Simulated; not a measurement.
Debugging a ladder of methods at one geometry of FH4OSi2, SMILES O[Si](F)[SiH3] (the DFT code, driven from Python).

`methods_fh4osi2.py`:
```python
'''One geometry of FH4OSi2, method by method.'''

from pathlib import Path
import warnings

import dft
import numpy as np


def main() -> None:
    warnings.simplefilter('ignore', dft.DeckWarning)

    geometry_ang = [
        ('O', (1.5237, 1.2638, -0.6932)),
        ('Si', (1.121, -0.0649, 0.1678)),
        ('F', (1.5986, -1.287, -0.7468)),
        ('Si', (-1.0629, -0.2447, 0.6236)),
        ('H', (1.7962, 1.1361, -1.6255)),
        ('H', (-1.597, 0.8993, 1.468)),
        ('H', (-1.9149, -0.2655, -0.6219)),
        ('H', (-1.3726, -1.4941, 1.3722)),
    ]
    molecule = dft.Crystal.molecule()
    for symbol, xyz in geometry_ang:
        molecule = molecule.atom(symbol, xyz)

    calc = (
        molecule.calculation()
        .basis(gaussian='def2-SVP')
        .spin('collinear', total=1)
        .stress()
    )

    print('functional    E (Ha)        dipole (D)   HOMO (eV)  LUMO (eV)')
    for name in ['hse06', 'cam_b3lyp', 'lc_wpbe', 'hf', 'b3lyp']:
        rep = calc.functional(name).forces().orbitals().run(runs_dir='runs').report
        lines = Path(rep['orbitals_path']).read_text().splitlines()
        field_of = lambda key: [line.split('=')[1].strip() for line in lines if line.startswith(key)]
        orbitals = [(27.211386 * float(e), s, float(n)) for e, s, n in zip(field_of('Ene='), field_of('Spin='), field_of('Occup='))]
        homo = max(e for e, _, n in orbitals if n > 0.5)
        lumo = min(e for e, _, n in orbitals if n < 0.5)
        dipole = 4.803205 * np.linalg.norm(rep['charge_distribution']['dipole_moment_e_ang'])
        print(f'{name:10s} {rep["free_energy_ev"] / 27.211386246:14.6f} {dipole:9.3f} {homo:11.3f} {lumo:10.3f}')


if __name__ == '__main__':
    main()
```

```console
$ python methods_fh4osi2.py
functional    E (Ha)        dipole (D)   HOMO (eV)  LUMO (eV)
Traceback (most recent call last):
  File "methods_fh4osi2.py", line 47, in <module>
    main()
    ~~~~^^
  File "methods_fh4osi2.py", line 36, in main
    rep = calc.functional(name).forces().orbitals().run(runs_dir='runs').report
          ~~~~~~~~~~~~~~~~~~~~~~~~~~~~~~~~~~~~~~~~~~~~~^^^^^^^^^^^^^^^^^
  ...
dft.RefusalError: invalid value for `basis.gaussian`: such a run doesn't read output.stress; remove what it names
$ echo $?
1
```
(Library frames cut from the traceback.)

Why does it end like this?

The fault: a molecule has no stress. Mended:

Script `methods_fh4osi2.py`:
```python
'''One geometry of FH4OSi2, method by method.'''

from pathlib import Path
import warnings

import dft
import numpy as np


def main() -> None:
    warnings.simplefilter('ignore', dft.DeckWarning)

    geometry_ang = [
        ('O', (1.5237, 1.2638, -0.6932)),
        ('Si', (1.121, -0.0649, 0.1678)),
        ('F', (1.5986, -1.287, -0.7468)),
        ('Si', (-1.0629, -0.2447, 0.6236)),
        ('H', (1.7962, 1.1361, -1.6255)),
        ('H', (-1.597, 0.8993, 1.468)),
        ('H', (-1.9149, -0.2655, -0.6219)),
        ('H', (-1.3726, -1.4941, 1.3722)),
    ]
    molecule = dft.Crystal.molecule()
    for symbol, xyz in geometry_ang:
        molecule = molecule.atom(symbol, xyz)

    calc = (
        molecule.calculation()
        .basis(gaussian='def2-SVP')
        .spin('collinear', total=1)
    )

    print('functional    E (Ha)        dipole (D)   HOMO (eV)  LUMO (eV)')
    for name in ['hse06', 'cam_b3lyp', 'lc_wpbe', 'hf', 'b3lyp']:
        rep = calc.functional(name).forces().orbitals().run(runs_dir='runs').report
        lines = Path(rep['orbitals_path']).read_text().splitlines()
        field_of = lambda key: [line.split('=')[1].strip() for line in lines if line.startswith(key)]
        orbitals = [(27.211386 * float(e), s, float(n)) for e, s, n in zip(field_of('Ene='), field_of('Spin='), field_of('Occup='))]
        homo = max(e for e, _, n in orbitals if n > 0.5)
        lumo = min(e for e, _, n in orbitals if n < 0.5)
        dipole = 4.803205 * np.linalg.norm(rep['charge_distribution']['dipole_moment_e_ang'])
        print(f'{name:10s} {rep["free_energy_ev"] / 27.211386246:14.6f} {dipole:9.3f} {homo:11.3f} {lumo:10.3f}')


if __name__ == '__main__':
    main()
```

With that change:

Output of `python methods_fh4osi2.py`:
```text
functional    E (Ha)        dipole (D)   HOMO (eV)  LUMO (eV)
hse06         -755.729764     0.760      -5.335     -2.603
cam_b3lyp     -756.130421     0.738      -6.884     -1.243
lc_wpbe       -755.886955     0.755      -8.288      0.117
hf            -754.218059     0.494      -8.757      1.466
b3lyp         -756.209922     0.762      -5.419     -2.563
```

Reading the output:
- Total energies depend on the basis set; only differences at equal settings carry meaning.
- The geometry is a force-field or estimated start, not a minimum of this method, and the basis set is short of its limit. A lower total doesn't mark the better method: functionals have no common bound, and MP2 and coupled cluster aren't variational.
- The species is open-shell (spin multiplicity 2).
- b3lyp holds the VWN-RPA fit, as in Gaussian; the form of ORCA and Turbomole is b3lyp5.
- Levels such as HOMO and LUMO are orbital energies: with these approximate functionals they aren't the ionisation energy and electron affinity, and their gap isn't the fundamental gap.
- hse06 follows the composition of plane-wave codes, whose totals differ by tens of mHa, up to about 0.1 Ha, from the form usual in Gaussian-basis programs (wpbeh).
- Run time: 24 s on 1 thread of Arm Neoverse V1, with other jobs on the host, peak memory 0.32 GiB.

(Lines on the test bed's own set-up are left out of the output.)
